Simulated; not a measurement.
# Ta2Cr2GeRuO12: random occupations of a lattice, part 2 of 4

This session takes Ta2Cr2GeRuO12 and sets out to place the elements on a lattice in several ways and compare the relaxed cells.

DFT PBE, scalar-relativistic, plane waves, PAW. The steps go on from the part before.

### Step 5. Single point of the final cell

The input, input.yaml:

```yaml
crystal:
  lattice:
    - [-0.015196, -4.661857, 2.963744]
    - [-4.662069, -0.015181, 2.963768]
    - [-4.694776, -4.694595, -2.990731]
  atoms:
    - { symbol: O, position: [0.217825373, 0.2182924022, 0.4662904285] }
    - { symbol: O, position: [0.5779548245, 0.57839049, 0.1384290389] }
    - { symbol: O, position: [0.9002433768, 0.9006896361, 0.7893685173] }
    - { symbol: O, position: [0.0972240924, 0.0977290724, 0.2074748564] }
    - { symbol: O, position: [0.4354519042, 0.4358898408, 0.8541904084] }
    - { symbol: O, position: [0.7729369279, 0.7734581954, 0.5364908884] }
    - { symbol: O, position: [0.6396344148, 0.0416251943, 0.1616487252] }
    - { symbol: O, position: [0.9699083537, 0.3588034229, 0.8361916444] }
    - { symbol: O, position: [0.2970785923, 0.6989293406, 0.4981622481] }
    - { symbol: O, position: [0.0412075438, 0.6401596719, 0.1616282345] }
    - { symbol: O, position: [0.3582397044, 0.9704465951, 0.836230541] }
    - { symbol: O, position: [0.6983856041, 0.2975642934, 0.4981860653] }
    - { symbol: Cr, position: [0.6779928133, 0.6784140803, 0.3330410985], spin: -2.48 }
    - { symbol: Cr, position: [0.9939045326, 0.9944557028, 0.0172146326], spin: 2.1 }
    - { symbol: Ge, position: [0.9942494111, 0.9948140801, 0.4978982663] }
    - { symbol: Ru, position: [0.3321214338, 0.3325776129, 0.1631620794], spin: -0.79 }
    - { symbol: Ta, position: [0.3325902337, 0.3332084997, 0.6504070667] }
    - { symbol: Ta, position: [0.659169509, 0.6597819113, 0.8533303034] }
basis:
  ecutwfc: 420
kpoints:
  mp_grid: { grid: [7, 7, 5] }
hamiltonian:
  xc: pbe
scf:
  occupations: { method: gaussian, width: 0.1 }
  lower_state_search: "off"
  n_extra_bands: 11
output:
  forces: true
  stress: true
  eigenvalues: true
  populations: true
  dos:
    method: { smearing: { sigma: 0.1, scheme: gaussian } }
    projected: true
    de: 0.02
  write_density: true
  write_potential: true
  elf: true
  volumetric_format: npy
magnetization:
  spin_polarized: true
```

The run is started by

```
> dft run input.yaml --threads 4 --pin off --max-ram 9216MiB --backend cpu --events-out ev --progress --plain --runs-dir out
```

Standard output:

```text
Warning: the band count 89 (scf.n_extra_bands) hosts the net moment |M| = 1.1700 μB (N_el = 156) but caps the reachable moment at 2·n_bands − N_el = 22.0000 μB, below the 99 bands that the automatic rule leaves for it — a moment growing past the seed, or the majority channel's smearing tail, pins there with fewer empty majority states than that count leaves; raise or omit scf.n_extra_bands unless the cap is intended
Warning: RAYON_NUM_THREADS=4 ignored (pool sized by the plan → 4); use --threads N
scf.n_extra_bands = 11 over 78 filled bands (N_el = 156.0): the run solves 89 bands
Engine: dft, x86_64-unknown-linux-gnu
Pseudopotentials: kind: paw
Pseudopotential: O, paw, valence charge 6, recommended cutoff 420 eV (normal), O.paw
Pseudopotential: Cr, paw, valence charge 14, recommended cutoff 420 eV (normal), Cr.paw
Pseudopotential: Ge, paw, valence charge 14, recommended cutoff 420 eV (normal), Ge.paw
Pseudopotential: Ru, paw, valence charge 16, recommended cutoff 420 eV (normal), Ru.paw
Pseudopotential: Ta, paw, valence charge 13, recommended cutoff 420 eV (normal), Ta.paw
Functional definition: PBE
  parameter kappa = 0.804
  parameter beta = 0.06672455060314922
  exchange = pbe_x(kappa = kappa, mu = beta*pi^2/3)
  correlation = pbe_c(beta = beta)
Crystal: 18 atoms, lattice volume = 194.309 Å³
Basis set: ecut = 420 eV, 3803 PW (Γ), exchange–correlation on 80×80×100 points (8 copies of the dense FFT grid, shifted against one another)
Bands: 89, of which v1, the nominal top of the filled ones, is band 78 counted from 1 (77 counted from 0)
Symmetry: 1 space group operations
Space group: P1 (ITA 1), of the structure as read, at distance tolerance 5.8e-5 Å
Magnetic group: BNS 1.1 (UNI 1), of the structure as read, at distance tolerance 5.8e-5 Å
k-points: 123 of 245 (time reversal used)
Non-local potential: O, projectors of the file, l = 0: 2, l = 1: 2, l = 2: 1
Non-local potential: Cr, projectors of the file, l = 0: 3, l = 1: 2, l = 2: 3, l = 3: 1
Non-local potential: Ge, projectors of the file, l = 0: 2, l = 1: 2, l = 2: 3, l = 3: 1
Non-local potential: Ru, projectors of the file, l = 0: 3, l = 1: 2, l = 2: 2, l = 3: 1
Non-local potential: Ta, projectors of the file, l = 0: 3, l = 1: 2, l = 2: 2, l = 3: 1
PAW form: soft (Blöchl's): semilocal exchange-correlation on the pseudo side does not see the compensation charge
PAW one-centre angular grid: O, 110 points (default); XC on 64 Gauss nodes
PAW one-centre angular grid: Cr, 590 points (default); XC on 64 Gauss nodes
PAW one-centre angular grid: Ge, 590 points (default); XC on 64 Gauss nodes
PAW one-centre angular grid: Ru, 590 points (default); XC on 64 Gauss nodes
PAW one-centre angular grid: Ta, 590 points (default); XC on 64 Gauss nodes
Initial density: superposition of atomic densities (chi_scale 0.1, normalization cell, long waves kept (reshape's long-wave potential 0.08 eV rms))
Starting moments: Σ|m| = 5.37 μB on 3 of 18 sites
Initial wavefunctions: pseudopotential atomic-orbital guess
Functional: x = pbe(κ = 0.804, μ = 0.2195149727645171), c = pbe(β = 0.06672455060314922)
SCF iter   1: F=—  HF=-43612.771431 eV  |F-HF|=—  |Δ(HF+E_count)|=         —  Δρ=6.02e-2 (↑5.74e-2 ↓6.02e-2)  dr2=4.32e1  dr2_m=4.96e-1  M=-1.462 μB ∫|m|=6.197 μB  β_m=0.30  ethr=3.10e-3  ⟨swp⟩=5.0  Hψ=74611  notcnv=0
preconditioner: auto → Kerker (q_TF=auto, 2.630 Å⁻¹)  [metal: Δε(μ)=0.006 eV  Ē_g=11.163 eV  σ=0.100 eV  W_gap=0.03  n_scr=60 (ndim 8)  ℏωp=28.7 eV  f_vac=0.000  D(μ)=6.72/eV (n_scr^D=50)]
spin=Collinear: Kerker preconditioning applied to the charge; magnetization (m = ρ↑ − ρ↓) channel mixes plain (no charge-response kernel on spin).
SCF iter   2: F=—  HF=-43610.981288 eV  |F-HF|=—  |Δ(HF+E_count)|=    1.79e0  Δρ=6.83e-2 (↑6.83e-2 ↓3.78e-2)  dr2=1.98e1  dr2_m=1.14e0  M=-1.975 μB ∫|m|=4.875 μB  β_m=0.30  ethr=3.10e-3  ⟨swp⟩=2.0  Hψ=45912  notcnv=0  defer=470
SCF iter   3: F=—  HF=-43610.630011 eV  |F-HF|=—  |Δ(HF+E_count)|=   3.51e-1  Δρ=3.75e-2 (↑3.75e-2 ↓2.87e-2)  dr2=9.31e0  dr2_m=2.70e-1  M=-1.312 μB ∫|m|=5.969 μB  β_m=1.00  ethr=3.10e-3  ⟨swp⟩=2.7  Hψ=53234  notcnv=0  defer=787
SCF iter   4: F=—  HF=-43610.335452 eV  |F-HF|=—  |Δ(HF+E_count)|=   2.95e-1  Δρ=1.78e-2 (↑1.55e-2 ↓1.78e-2)  dr2=1.44e0  dr2_m=7.98e-2  M=-1.666 μB ∫|m|=6.357 μB  β_m=1.00  ethr=3.10e-3  ⟨swp⟩=2.6  Hψ=31730  notcnv=0  defer=700
SCF iter   5: F=—  HF=-43610.266236 eV  |F-HF|=—  |Δ(HF+E_count)|=   6.92e-2  Δρ=6.98e-3 (↑6.53e-3 ↓6.98e-3)  dr2=3.22e-1  dr2_m=4.21e-3  M=-1.649 μB ∫|m|=6.386 μB  β_m=0.30  ethr=9.26e-4  ⟨swp⟩=2.5  Hψ=31681  notcnv=0  defer=676
SCF iter   6: F=—  HF=-43610.302224 eV  |F-HF|=—  |Δ(HF+E_count)|=   3.60e-2  Δρ=3.99e-3 (↑3.72e-3 ↓3.99e-3)  dr2=6.72e-2  dr2_m=9.64e-3  M=-1.612 μB ∫|m|=6.457 μB  β_m=0.30  ethr=2.07e-4  ⟨swp⟩=2.5  Hψ=38406  notcnv=0  defer=869
SCF iter   7: F=—  HF=-43610.343118 eV  |F-HF|=—  |Δ(HF+E_count)|=   4.09e-2  Δρ=3.96e-3 (↑3.96e-3 ↓2.71e-3)  dr2=5.02e-2  dr2_m=1.15e-2  M=-1.670 μB ∫|m|=6.562 μB  β_m=1.00  ethr=4.31e-5  ⟨swp⟩=2.5  Hψ=32279  notcnv=0  defer=869
SCF iter   8: F=—  HF=-43610.359306 eV  |F-HF|=—  |Δ(HF+E_count)|=   1.62e-2  Δρ=1.67e-3 (↑1.51e-3 ↓1.67e-3)  dr2=1.62e-2  dr2_m=1.72e-3  M=-1.641 μB ∫|m|=6.572 μB  β_m=0.30  ethr=3.22e-5  ⟨swp⟩=2.0  Hψ=32611  notcnv=0  defer=869
SCF iter   9: F=—  HF=-43610.369865 eV  |F-HF|=—  |Δ(HF+E_count)|=   1.06e-2  Δρ=1.21e-3 (↑1.21e-3 ↓9.03e-4)  dr2=3.72e-3  dr2_m=1.36e-3  M=-1.687 μB ∫|m|=6.624 μB  β_m=1.00  ethr=1.04e-5  ⟨swp⟩=1.8  Hψ=22303  notcnv=0  defer=869
SCF iter  10: F=—  HF=-43610.375586 eV  |F-HF|=—  |Δ(HF+E_count)|=   5.72e-3  Δρ=5.22e-4 (↑5.22e-4 ↓5.13e-4)  dr2=8.86e-4  dr2_m=3.32e-4  M=-1.702 μB ∫|m|=6.654 μB  β_m=0.30  ethr=2.39e-6  ⟨swp⟩=2.1  Hψ=31123  notcnv=0  defer=866
[... 2 lines left out ...]
spin-set hold released at iteration 11 (site moments contracting): the magnetisation degrees of freedom join the quasi-Newton model from the next iteration; the mixer history was flushed
[... 7 lines left out ...]
SCF iter  19: F=—  HF=-43610.384880 eV  |F-HF|=—  |Δ(HF+E_count)|=   2.70e-7  Δρ=1.27e-5 (↑1.27e-5 ↓1.12e-5)  dr2=1.65e-6  dr2_m=4.11e-8  M=-1.753 μB ∫|m|=6.757 μB  β_m=0.79  ethr=2.39e-9  ⟨swp⟩=2.0  Hψ=31455  notcnv=0  defer=881
SCF iter  20: F=—  HF=-43610.384880 eV  |F-HF|=—  |Δ(HF+E_count)|=   1.52e-7  Δρ=7.25e-6 (↑7.25e-6 ↓5.81e-6)  dr2=4.47e-7  dr2_m=2.97e-8  M=-1.753 μB ∫|m|=6.757 μB  β_m=0.90  ethr=1.06e-9  ⟨swp⟩=2.0  Hψ=29770  notcnv=0  defer=881
iter 21 met the thresholds in force, and the SCF goes on: an eigenvalue changes by 0.53 meV, over its tolerance of 0.50 meV (output.eigenvalues, Limitations)
SCF iter  21: F=-43610.384880 eV  HF=-43610.384880 eV  |F-HF|=6.46e-8  |Δ(HF+E_count)|=   1.95e-8  Δρ=2.85e-6 (↑2.85e-6 ↓2.67e-6)  dr2=7.71e-8  dr2_m=5.28e-10  M=-1.752 μB ∫|m|=6.756 μB  β_m=0.78  ethr=6.41e-11  ⟨swp⟩=12.6  Hψ=155830  notcnv=0
iter 22 met the thresholds in force, and the SCF goes on: an eigenvalue changes by 1.31 meV, over its tolerance of 0.50 meV (output.eigenvalues, Limitations)
SCF iter  22: F=-43610.384880 eV  HF=-43610.384880 eV  |F-HF|=8.01e-8  |Δ(HF+E_count)|=   5.60e-9  Δρ=3.87e-6 (↑3.87e-6 ↓2.11e-6)  dr2=8.89e-8  dr2_m=3.43e-9  M=-1.752 μB ∫|m|=6.756 μB  β_m=1.00  ethr=4.94e-11  ⟨swp⟩=5.8  Hψ=129038  notcnv=0
Mixer restart at iter 22: flushing history
SCF iter  23: F=-43610.384868 eV  HF=-43610.384881 eV  |F-HF|=1.29e-5  |Δ(HF+E_count)|=   8.84e-7  Δρ=4.91e-5 (↑4.91e-5 ↓1.96e-5)  dr2=1.37e-5  dr2_m=6.68e-7  M=-1.753 μB ∫|m|=6.758 μB  β_m=1.00  ethr=4.94e-11  ⟨swp⟩=3.0  Hψ=45781  notcnv=0  κ⁻¹=1.0e0(r=1)
SCF iter  24: F=-43610.384880 eV  HF=-43610.384880 eV  |F-HF|=1.47e-7  |Δ(HF+E_count)|=   8.68e-7  Δρ=4.05e-6 (↑4.05e-6 ↓3.58e-6)  dr2=1.56e-7  dr2_m=2.70e-9  M=-1.752 μB ∫|m|=6.757 μB  β_m=1.00  ethr=4.94e-11  ⟨swp⟩=3.0  Hψ=45217  notcnv=0  κ⁻¹=3.6e-3(r=2)
SCF iter  25: F=-43610.384880 eV  HF=-43610.384880 eV  |F-HF|=4.62e-8  |Δ(HF+E_count)|=   1.83e-8  Δρ=2.66e-6 (↑1.99e-6 ↓2.66e-6)  dr2=4.80e-8  dr2_m=2.29e-9  M=-1.752 μB ∫|m|=6.757 μB  ethr=4.94e-11  ⟨swp⟩=8.0  Hψ=125716  notcnv=0
SCF 1 converged in 25 iterations: F = -43610.384880 eV  dr2 = 4.80e-8
SCF converged after 25 iterations
an eigenvalue changed by more than its tolerance at an iteration that met the thresholds in force, so the SCF went on 2 times, its first undamped step at iteration 22: the last check found none over its tolerance
Magnetization: -1.7524 μB (77.1238 up, 78.8762 down)
Absolute magnetization: 6.7730 μB (∫|ρ↑−ρ↓|, with the PAW one-centre terms)
Spin contamination: 2.2671 ħ² per cell (⟨S²⟩ above its minimum at these occupations)
Per-site moments (μB) at R_I (Å): [(-0.014376925131864239, 0.7853184480440946), (-0.010471977880392556, 0.7845448739218898), (-0.007187007689073124, 0.8005810147944685), (-0.09871663887038645, 0.7980041472039144), (-0.018444337065892883, 0.8189233438429954), (-0.00788355057081679, 0.7712936858194658), (-0.07180731726304966, 0.7765927740626121), (-0.00040115854619798965, 0.8287933053158375), (-0.007434298553452622, 0.804217736751794), (-0.0717620616084526, 0.7766367734179068), (-0.00040914770793749444, 0.828725568354736), (-0.007454172794640235, 0.8043254146282385), (-2.2499510184184506, 0.8059295769853985), (1.906339201926828, 0.7765927740626121), (-0.002714571440252382, 0.7712936858194658), (-0.7135945990457708, 0.8116571598674653), (-0.0023466486709454192, 0.804217736751794), (-0.0017788389969186258, 0.7845448739218898)]
Free energy (F): -43610.384880 eV
Harris-Foulkes:  -43610.384880 eV  (|F-HF|=4.62e-8)
Internal energy: -43610.367411 eV  (E = F + TS)
E sigma→0 (E₀):  -43610.376146 eV
Entropy (-TS):   -0.017468 eV (-0.970 meV/atom)
Fermi energy:    11.406240 eV
--- Per-component energies (eV) ---
  E_band       = -1197.771692
  E_kinetic    = 4126.735742
  E_local      = -12866.058011  (includes V_loc(G=0)·N_el)
  E_nonlocal   = 1532.310564
  E_hartree    = 4934.372991
  E_xc         = -1857.741951
  E_vxc        = -2185.075604  (∫ρ·V_xc dr)
  E_paw        = -26567.158594  (= ΣΔE_a)
  E_vpaw       = -1674.463270  (= ΣTr[D̂ρ^β])
  E_aug_tail   = 0.030647  (compensation charges beyond the density's cutoff)
  E_ewald      = -12912.858800
  E_smearing   = -0.017468  (= −TS)
  E_closure    = -0.000000  (closes the sum)
  Σ components = -43610.384880   (vs F -43610.384880, Δ=0.00e0)
--- Forces (eV/Å), atoms counted from 1 ---
  atom   1  O      0.01878634     0.02018015     0.01038203
  atom   2  O     -0.00488073    -0.00493299     0.00342280
  atom   3  O     -0.01320297    -0.01109973    -0.01535538
  atom   4  O      0.00233219     0.00370477     0.00493321
  atom   5  O     -0.01946260    -0.01795942     0.00318648
  atom   6  O      0.02047121     0.02020330    -0.00330732
  atom   7  O      0.01217771    -0.01759304    -0.00354231
  atom   8  O      0.00838290     0.00549005    -0.00983919
  atom   9  O      0.00073027    -0.00638291     0.00689054
  atom  10  O     -0.01758714     0.01293920    -0.00640758
  atom  11  O      0.00700239     0.00740094    -0.00784057
  atom  12  O     -0.00594515    -0.00082211     0.00803817
  atom  13  Cr    -0.01062591    -0.00884700     0.01980187
  atom  14  Cr    -0.00567561    -0.00850277    -0.01228525
  atom  15  Ge     0.00321225     0.00221051    -0.00968903
  atom  16  Ru     0.00336836     0.00514755    -0.01097798
  atom  17  Ta     0.00303564     0.00239447    -0.00261140
  atom  18  Ta    -0.00211843    -0.00352997     0.02522389
  max |Σ_I F_I| component: 2.30e-5 eV/Å
--- Stress (GPa, compression-positive) ---
       -0.017487       0.032155       0.011855
        0.032155      -0.014978       0.010956
        0.011853       0.010954      -0.036383
  P = ⅓ Tr σ = -0.0229 GPa (-0.229 kbar)
--- Band table (eV; the first three rows and the last of 246) ---
  k-point 0 ↑: bands = ["-61.8636", "-61.8488", "-58.8515", "-57.9398", "-57.6986", "-33.2660", "-33.1754", "-33.1471", "-31.9320", "-31.8703", "-31.6775", "-30.3518", "-30.2235", "-30.1897", "-24.6115", "-24.4985", "-24.4724", "-24.3847", "-24.2447", "-24.2438", "-13.9981", "-13.9679", "-13.7994", "-13.7841", "-13.7816", "-8.9550", "-7.8024", "-7.6355", "-7.4218", "-7.4030", "-7.3873", "-7.0348", "-6.9543", "-6.7886", "-6.6999", "-6.6396", "-6.5020", "1.8566", "3.8750", "3.9670", "4.1943", "4.3496", "4.4309", "4.7225", "4.9197", "5.4198", "5.5013", "5.5043", "5.5808", "5.9048", "6.0682", "6.1491", "6.2527", "6.4404", "6.8423", "7.0780", "7.0982", "7.2484", "7.3672", "7.4608", "7.5097", "7.7588", "7.9444", "8.2734", "8.3062", "8.3260", "8.7031", "8.8069", "8.8999", "9.2129", "9.2512", "9.3477", "9.8847", "10.2806", "10.5240", "10.5581", "10.8356", "11.2768", "11.9912", "12.3867", "13.1811", "13.2217", "13.4182", "13.6812", "13.6822", "13.7995", "14.1193", "14.1313", "14.7174"]
[... 3 lines left out ...]
--- Löwdin populations: 18 sites ---
  site symbol       q [e]    m [muB]
     0      O      6.6497    -0.0199
     1      O      6.6167    -0.0152
     2      O      6.7024    -0.0052
     3      O      6.6121    -0.1226
     4      O      6.6369    -0.0237
     5      O      6.7333    -0.0133
     6      O      6.6252    -0.0896
     7      O      6.6891     0.0029
     8      O      6.6699    -0.0120
     9      O      6.6253    -0.0895
    10      O      6.6891     0.0029
    11      O      6.6700    -0.0120
    12     Cr     12.7348    -2.6843
    13     Cr     12.7573     2.3011
    14     Ge     12.5685    -0.0062
    15     Ru     14.7965    -0.9297
    16     Ta     11.2459    -0.0097
    17     Ta     11.2956    -0.0094
  spilling = 0.004369 (of n_electrons = 156.000000)
```

Wall time 3.1 min (4 threads of Intel Xeon 6975P-C (Granite Rapids), shared host); peak memory 2.8 GiB.

Per atom:

| atom | moment in the atom's sphere (μB) | Löwdin electrons |
| --- | --- | --- |
| O1 | -0.01 | 6.65 |
| O2 | -0.01 | 6.62 |
| O3 | -0.01 | 6.70 |
| O4 | -0.10 | 6.61 |
| O5 | -0.02 | 6.64 |
| O6 | -0.01 | 6.73 |
| O7 | -0.07 | 6.63 |
| O8 | 0.00 | 6.69 |
| O9 | -0.01 | 6.67 |
| O10 | -0.07 | 6.63 |
| O11 | 0.00 | 6.69 |
| O12 | -0.01 | 6.67 |
| Cr13 | -2.25 | 12.73 |
| Cr14 | 1.91 | 12.76 |
| Ge15 | 0.00 | 12.57 |
| Ru16 | -0.71 | 14.80 |
| Ta17 | 0.00 | 11.25 |
| Ta18 | 0.00 | 11.30 |

The Löwdin counts miss 0.68 of the 156 electrons, which the atomic orbitals do not span, so they are no charges.

From dos.tsv and pdos.tsv, broadened by 0.1 eV: states an atom by window (eV from the Fermi level), up to where the solved bands end:

| from | to | total | O 2p | Cr 3d | Ru 4d | Ta 5d | O 2s |
| --- | --- | --- | --- | --- | --- | --- | --- |
| -8 | -7 | 0.265 | 0.175 | 0.010 | 0.017 | 0.033 | 0.003 |
| -7 | -6 | 0.677 | 0.461 | 0.038 | 0.058 | 0.071 | 0.007 |
| -6 | -5 | 0.667 | 0.491 | 0.045 | 0.038 | 0.055 | 0.010 |
| -5 | -4 | 0.746 | 0.591 | 0.060 | 0.023 | 0.039 | 0.009 |
| -4 | -3 | 0.840 | 0.711 | 0.050 | 0.025 | 0.030 | 0.006 |
| -3 | -2 | 0.630 | 0.573 | 0.022 | 0.011 | 0.012 | 0.003 |
| -2 | -1 | 0.160 | 0.078 | 0.019 | 0.054 | 0.004 | 0.000 |
| -1 | 0 | 0.449 | 0.104 | 0.213 | 0.110 | 0.011 | 0.001 |
| 0 | 1 | 0.120 | 0.036 | 0.026 | 0.053 | 0.003 | 0.000 |
| 1 | 2 | 0.370 | 0.053 | 0.162 | 0.038 | 0.084 | 0.015 |

The projections are the largest ones alone and need not add up to the total; deeper states lie under the table's range.

The maps below are laid out on this run's own conventional cell (a, b, c = 8.882, 6.572, 7.282 Å).

Density in a lattice plane of the grid's cell (edges 8.88 and 7.28 Å, at 0.500 of the third edge), which holds O and Cr and Ge and Ru and Ta.

Ten even steps from '0' (0.07 e/Å³) to '9' (53.31 e/Å³):
```
000000000002200000000000
001000000000000000011100
000000000000001100011100
000000000000001000000000
000032000000000000000000
000121000000000000000000
000000000000110001100000
000000010003910001000000
000000110001100000000000
000000000000000000000000
000000000000000000000000
000000000010000000000000
000000000110000000000001
000000000000000000000011
000000000000000000000000
000000000001310000000000
```
Columns run along the first of these edges and rows up along the second, over one cell in 24 and 16 even steps from the bottom left corner. Atoms in the plane (fractional): O at (0.72, 0.53), O at (0.08, 0.86), O at (0.40, 0.21), O at (0.60, 0.79), O at (0.94, 0.15), O at (0.27, 0.46), Cr at (0.18, 0.67), Cr at (0.49, 0.98), Ge at (0.49, 0.50), Ru at (0.83, 0.84), Ta at (0.83, 0.35), Ta at (0.16, 0.15).

ELF in the same plane.

Values, 10 rows by 12 columns:
```
0.55 0.53 0.73 0.06 0.10 0.44 0.51 0.56 0.68 0.27 0.62 0.61
0.80 0.81 0.21 0.21 0.11 0.09 0.54 0.42 0.79 0.49 0.45 0.30
0.28 0.15 0.87 0.71 0.08 0.03 0.66 0.79 0.18 0.20 0.21 0.12
0.08 0.37 0.79 0.20 0.57 0.20 0.22 0.22 0.61 0.76 0.50 0.04
0.12 0.09 0.23 0.73 0.76 0.25 0.03 0.31 0.72 0.76 0.14 0.13
0.07 0.03 0.64 0.75 0.56 0.22 0.23 0.19 0.59 0.31 0.50 0.69
0.37 0.10 0.17 0.17 0.27 0.78 0.69 0.03 0.05 0.68 0.48 0.28
0.81 0.35 0.51 0.56 0.80 0.46 0.62 0.06 0.10 0.13 0.21 0.79
0.63 0.74 0.50 0.24 0.71 0.60 0.26 0.18 0.08 0.05 0.67 0.59
0.17 0.19 0.27 0.07 0.06 0.42 0.94 0.50 0.06 0.06 0.21 0.19
```
Columns run along the first of these edges and rows up along the second, over one cell in 12 and 10 even steps from the bottom left corner. Atoms in the plane (fractional): O at (0.72, 0.53), O at (0.08, 0.86), O at (0.40, 0.21), O at (0.60, 0.79), O at (0.94, 0.15), O at (0.27, 0.46), Cr at (0.18, 0.67), Cr at (0.49, 0.98), Ge at (0.49, 0.50), Ru at (0.83, 0.84), Ta at (0.83, 0.35), Ta at (0.16, 0.15).

Both are smooth fields of the valence electrons: close to the nuclei they are not physical.

Spin density (up less down) in a lattice plane of the grid's cell (edges 8.88 and 7.28 Å, at 0.500 of the third edge), which holds O and Cr and Ge and Ru and Ta.

Values in e/Å³, 10 rows by 12 columns:
```
 0.00  0.00  0.01 -0.01  0.03  0.55  0.48  0.01  0.00  0.00 -0.05  0.01
 0.00  0.05 -0.07 -0.24 -0.02  0.05  0.01 -0.16  0.01  0.00 -0.27 -0.01
 0.00 -0.12 -2.57 -1.15 -0.04  0.00  0.00 -0.01  0.00  0.00  0.00  0.00
-0.02 -0.42 -1.62 -0.04  0.00  0.00  0.00  0.00  0.00  0.02  0.00  0.00
-0.01 -0.07 -0.04  0.07 -0.01  0.00  0.00  0.00  0.00  0.00  0.00  0.00
 0.00  0.00  0.00 -0.01  0.01  0.00  0.00  0.00  0.00  0.00  0.00  0.00
 0.00  0.00  0.00  0.00  0.00  0.00  0.00  0.00  0.00  0.00  0.00  0.00
 0.00  0.00  0.00  0.00  0.00 -0.05  0.00  0.01  0.00  0.00  0.00  0.01
 0.00  0.00  0.00  0.00  0.00  0.00  0.22  0.20  0.01  0.00  0.00  0.02
 0.00  0.00  0.00  0.00  0.01  0.41  3.61  0.59  0.01  0.00  0.00  0.00
```
Columns run along the first of these edges and rows up along the second, over one cell in 12 and 10 even steps from the bottom left corner. Atoms in the plane (fractional): O at (0.72, 0.53), O at (0.08, 0.86), O at (0.40, 0.21), O at (0.60, 0.79), O at (0.94, 0.15), O at (0.27, 0.46), Cr at (0.18, 0.67), Cr at (0.49, 0.98), Ge at (0.49, 0.50), Ru at (0.83, 0.84), Ta at (0.83, 0.35), Ta at (0.16, 0.15).

The highest ELF values outside the cores: 0.86 on the O–Cr line, 0.6 Å from O; 0.85 beside O, off the lines to its neighbours, 0.6 Å from O; 0.84 in the shell around O, 0.6 Å from O.

(Part 2 of 4 ends here.)
